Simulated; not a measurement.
# CrBrO: the cost of one run

Method: DFT PBE+U (U_eff = 3.7 eV on Cr 3d), scalar-relativistic, plane waves, PAW.

The runs add the D3(BJ) dispersion term to the functional named.

### Step 1. The system as given

Symmetry: Pmmn, No. 59, orthorhombic system. The conventional cell has a = 3.316 Å, b = 3.894 Å, c = 8.281 Å, α = 90.00°, β = 90.00°, γ = 90.00°. Around Cr (site symmetry mm2) lie 4 O at 2.00 to 2.07 Å and 2 Br at 2.49 Å. Around Br (site symmetry mm2) lie 2 Cr at 2.49 Å. O (site symmetry mm2) has 4 Cr at 2.00 to 2.07 Å as nearest neighbours.

Structure file:

```
Cr Br O
1.0
     3.31570    0.00000    0.00000
     0.00000    3.89436    0.00000
     0.00000    0.00000    8.28111
Cr Br O
2 2 2
Direct
  0.50000 0.50000 0.10122
  0.00000 0.00000 0.89878
  0.00000 0.50000 0.32554
  0.50000 0.00000 0.67446
  0.00000 0.50000 0.95160
  0.50000 0.00000 0.04840
```

An earlier run at PBE+U (U_eff = 3.7 eV on Cr 3d) left this cell at 17.822 Å³/atom and 0.04 GPa (6×6×4 mesh).

### Step 2. Coarse mesh, to find the state of the open shells

input.yaml

```yaml
crystal:
  lattice:
    - [3.315704559, 0.0, 0.0]
    - [0.0, 3.8943562647, 0.0]
    - [0.0, 0.0, 8.2811127553]
  atoms:
    - { symbol: Cr, position: [0.5, 0.5, 0.1012233517], spin: 3.0 }
    - { symbol: Cr, position: [0.0, 0.0, 0.8987766483], spin: -3.0 }
    - { symbol: Br, position: [0.0, 0.5, 0.3255434861] }
    - { symbol: Br, position: [0.5, 0.0, 0.6744565139] }
    - { symbol: O, position: [0.0, 0.5, 0.9516021269] }
    - { symbol: O, position: [0.5, 0.0, 0.0483978731] }
basis:
  ecutwfc: 420
  ecutrho_ratio: 4
kpoints:
  mp_grid: { grid: [4, 4, 2] }
hamiltonian:
  xc: pbe
  hubbard: { sites: [{ species: Cr, l: d, u_eff: 3.7 }] }
  dispersion: d3bj
scf:
  occupations: { method: gaussian, width: 0.05 }
output:
  forces: true
  stress: true
  eigenvalues: true
  populations: true
  hubbard: { sites: [{ species: Cr, l: d }] }
magnetization:
  spin_polarized: true
```

Started as:

```bash
dft run input.yaml --threads 4 --pin off --max-ram 10240MiB --backend cpu --events-out ev --progress --plain --runs-dir out
```

What time and memory should one allow on 4 threads of Intel Xeon Platinum 8259CL at 2.50GHz (Skylake/Cascade Lake), shared host?

About 7.9 s, with a peak of 0.56 GiB.
